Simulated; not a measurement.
# Ga4CN4: the cost of one run

Computed with an electronic-structure code (DFT PBEsol, scalar-relativistic, plane waves, PAW, unless a step's input says otherwise).

3 further runs of the same task are left out: 1 that didn't finish, 2 set aside as unsound or not needed. Runs told in other sessions of the task aren't counted.

## 1. The structure to begin with

It takes space group Pm (No. 6, monoclinic). The conventional cell has a = 4.498 Å, b = 3.181 Å, c = 21.797 Å, α = 90.00°, β = 90.00°, γ = 90.00°. Around Ga (site symmetry m) lie 3 N at 1.95 Å. N (site symmetry m) is surrounded by 3 Ga at 1.95 Å. Around Ga (site symmetry m) lie 4 N at 1.95 to 1.99 Å. N (site symmetry m) has 4 Ga at 1.95 to 2.01 Å in its first shell of neighbours. Ga (site symmetry m) is surrounded by 4 N at 1.93 to 2.01 Å. Around N (site symmetry m) lie 4 Ga at 1.92 to 1.99 Å. Ga (site symmetry m) is surrounded by 1 C at 1.47 Å and 3 N at 1.84 to 1.92 Å. N (site symmetry m) has 2 C at 1.84 Å and 3 Ga at 1.84 to 1.94 Å in its first shell of neighbours. Only part of the 9 independent sites is listed.

As a file:

```xyz
9
Lattice="3.1808 0.0000 0.0000 0.0000 4.4984 0.0000 0.0000 0.0000 21.7974" Properties=species:S:1:pos:R:3 pbc="T T T"
Ga    1.5904    2.2492    4.0000
N     0.0000    1.1246    4.0000
Ga    0.0000    0.0000    5.5904
N     1.5904    3.3738    5.5904
Ga    1.5904    2.2227    7.2336
N     0.0000    1.1355    7.2220
Ga    0.0000    4.2706    8.5704
N     1.5904    3.3673    8.7974
C     3.1808    3.3673    9.7274
```

This is the geometry of the first run shown, built on a cell relaxed beforehand with the same method.

## 2. What is varied

Atoms count from 1 in the order of the input.

C is moved along a line over the surface and along the normal, above a rigid substrate.

The axes are (1) position of C9 along the first surface vector, from above N8: 6 values from 0.00 to 2.65 Å, periodic; (2) height of C9 above the plane of N8: 7 values from 0.93 to 3.29 Å.

Nothing else is relaxed. Points are written as (first, second).

## 3. Point (1.59 Å, 0.93 Å)

The cell repeats along c, and a dipole correction in the vacuum removes the field between the copies.

input.yaml

```yaml
crystal:
  lattice:
    - [3.1808233639, 0.0, 0.0]
    - [0.0, 4.4983635407, 0.0]
    - [0.0, 0.0, 21.7974273702]
  atoms:
    - { symbol: Ga, position: [0.5, 0.5, 0.1835078944] }
    - { symbol: "N", position: [0.0, 0.25, 0.1835078944] }
    - { symbol: Ga, position: [0.0, 0.0, 0.2564711691] }
    - { symbol: "N", position: [0.5, 0.75, 0.2564711691] }
    - { symbol: Ga, position: [0.5, 0.4941215227, 0.3318572234] }
    - { symbol: "N", position: [0.0, 0.2524281737, 0.3313218157] }
    - { symbol: Ga, position: [0.0, 0.9493668018, 0.3931848484] }
    - { symbol: "N", position: [0.5, 0.7485526293, 0.4035993432] }
    - { symbol: C, position: [1.0, 0.7485526293, 0.4462649287], spin: 2.0 }
basis:
  ecutwfc: 420
kpoints:
  mp_grid: { grid: [8, 6, 1] }
hamiltonian:
  xc: pbesol
  pseudopotentials: { kind: paw, paw: { folder: soft_1 } }
scf:
  occupations: { method: gaussian, width: 0.05 }
output:
  forces: true
  eigenvalues: true
  populations: true
magnetization:
  spin_polarized: true
efield:
  axis: 3
  dipole_correction: true
  ramp_width: 0.04
```

On the command line:

```bash
$ dft run input.yaml --threads 2 --pin off --max-ram 6144MiB --backend cpu --events-out ev --progress --plain --runs-dir out
```

**Question.** How long does this run take on 2 threads of Arm Neoverse V2, shared host, and how much memory does it need?

About 80 s, with a peak of 0.76 GiB.
